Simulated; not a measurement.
# Sc2GaN: one candidate of a structure search

Aim: relax a trial structure of Sc2GaN and see where it ends.

Program: an electronic-structure code. Level of theory: DFT PBE, scalar-relativistic, plane waves, PAW. These are calculated values, not measurements.

**1. The starting structure**

The structure is orthorhombic, space group Cmmm (No. 65). Conventional cell: a = 6.183 Å, b = 6.835 Å, c = 5.061 Å, α = 90.00°, β = 90.00°, γ = 90.00°. Sc (site symmetry m2m) is surrounded by 1 N at 2.05 Å. Around Ga (site symmetry mmm) lie 2 N at 2.53 Å. N (site symmetry mmm) has 2 Sc at 2.05 Å and 2 Ga at 2.53 Å in its first shell of neighbours.

As a file:

```xyz
4
Lattice="3.0916 -3.4173 0.0000 3.0916 3.4173 0.0000 0.0000 0.0000 5.0614" Properties=species:S:1:pos:R:3 pbc="T T T"
Sc    3.0916   -1.3661    2.5307
Sc    3.0916    1.3661    2.5307
Ga    0.0000    0.0000    0.0000
N     0.0000    0.0000    2.5307
```

Recipe of the guess: random cell by space group and Wyckoff sites (Cmmm, No. 65). Its size is a rough estimate.

**2. The guess as it stands, on a coarse mesh**

The input, input.yaml:

```yaml
crystal:
  lattice:
    - [3.09157279, -3.41729499, 0.0]
    - [3.09157279, 3.41729499, 0.0]
    - [0.0, 0.0, 5.0613943]
  atoms:
    - { symbol: Sc, position: [0.69988727, 0.30011273, 0.5] }
    - { symbol: Sc, position: [0.30011273, 0.69988727, 0.5] }
    - { symbol: Ga, position: [0.0, 0.0, 0.0] }
    - { symbol: "N", position: [0.0, 0.0, 0.5] }
basis:
  ecutwfc: 420
kpoints:
  mp_grid: { grid: [4, 4, 4] }
hamiltonian:
  xc: pbe
scf:
  occupations: { method: gaussian, width: 0.1 }
  lower_state_search: "off"
output:
  forces: true
  stress: true
  eigenvalues: true
```

Started as:

```sh
> dft run input.yaml --threads 1 --pin off --max-ram 2560MiB --backend cpu --events-out ev --progress --plain --runs-dir out
```

Output, cut to the lines that bear on the results:

```text
Warning: RAYON_NUM_THREADS=1 ignored (pool sized by the plan → 1); use --threads N
[...]
Pseudopotentials: kind: paw
Pseudopotential: Sc, paw, valence charge 11, recommended cutoff 420 eV (normal), Sc.paw
Pseudopotential: Ga, paw, valence charge 13, recommended cutoff 420 eV (normal), Ga.paw
Pseudopotential: N, paw, valence charge 5, recommended cutoff 420 eV (normal), N.paw
Functional definition: PBE
[...]
Crystal: 4 atoms, lattice volume = 106.945 Å³
Basis set: ecut = 420 eV, 2129 PW (Γ), exchange–correlation on 64×64×72 points (8 copies of the dense FFT grid, shifted against one another)
Bands: 24, of which v1, the nominal top of the filled ones, is band 20 counted from 1 (19 counted from 0)
Symmetry: 8 space group operations
[...]
SCF converged after 9 iterations
Free energy (F): -8436.385526 eV
[...]
E sigma→0 (E₀):  -8436.377438 eV
Entropy (-TS):   -0.016175 eV (-4.044 meV/atom)
Fermi energy:    5.752831 eV
[...]
--- Forces (eV/Å), atoms counted from 1 ---
  atom   1  Sc     0.00000000    -3.75109266     0.00000000
  atom   2  Sc     0.00000000     3.75109266     0.00000000
  atom   3  Ga    -0.00000000     0.00000000     0.00000000
  atom   4  N      0.00000000     0.00000000     0.00000000
[...]
--- Stress (GPa, compression-positive) ---
       -5.744712       0.000000       0.000000
        0.000000      -5.373843       0.000000
        0.000000       0.000000      -8.214147
  P = ⅓ Tr σ = -6.4442 GPa (-64.442 kbar)
--- Band table (eV; the first three rows and the last of 21) ---
[... band rows left out ...]
[...]
```

Run time: 8.4 s. Hardware: 1 thread of Intel Xeon at 2.50GHz (Skylake/Cascade Lake), shared host; peak memory 0.4 GiB.

The probe gives pressure -6.4 GPa, largest force 3.75 eV/Å, gap on this mesh none (metal). A cheap, loose relaxation comes first.

**3. Spin check on a coarse mesh**

Edit input.yaml of step 2 so:

```diff
@@ -9,3 +9,3 @@
     - { symbol: Ga, position: [0.0, 0.0, 0.0] }
-    - { symbol: "N", position: [0.0, 0.0, 0.5] }
+    - { symbol: "N", position: [0.0, 0.0, 0.5], spin: 1.0 }
 basis:
@@ -23 +23,4 @@
   eigenvalues: true
+  populations: true
+magnetization:
+  spin_polarized: true
```

Started as:

```sh
> dft run input.yaml --threads 1 --pin off --max-ram 2560MiB --backend cpu --events-out ev --progress --plain --runs-dir out
```

Output, cut to the lines that bear on the results:

```text
[...]
SCF converged after 22 iterations
Magnetization: 0.0000 μB (20.0000 up, 20.0000 down)
Absolute magnetization: 0.0001 μB (∫|ρ↑−ρ↓|, with the PAW one-centre terms)
Spin contamination: 0.0000 ħ² per cell (⟨S²⟩ above its minimum at these occupations)
[...]
        0.000000      -5.373914       0.000000
        0.000000       0.000000      -8.214271
  P = ⅓ Tr σ = -6.4444 GPa (-64.444 kbar)
--- Band table (eV; the first three rows and the last of 42) ---
[... band rows left out ...]
[...]
--- Löwdin populations: 4 sites ---
  site symbol       q [e]    m [muB]
     0     Sc     10.3679     0.0000
     1     Sc     10.3679     0.0000
     2     Ga     13.4911    -0.0000
     3      N      5.6179    -0.0000
  spilling = 0.003883 (of n_electrons = 40.000000)
```

Run time: 39 s. Hardware: 1 thread of Intel Xeon at 2.50GHz (Skylake/Cascade Lake), shared host; peak memory 0.44 GiB.

By site:

```
atom  Löwdin electrons
 Sc1             10.37
 Sc2             10.37
 Ga3             13.49
  N4              5.62
```

The Löwdin counts miss 0.16 of the 40 electrons, which the atomic orbitals do not span, so they are no charges.

The same cell is solved with trial moments on N. The largest site moment that stays is 0.00 μB and the cell's total 0.00 μB. The workflow keeps spin only above 0.25 μB on a site, so the next run goes without spin.

(Continued in part 2 of 4.)
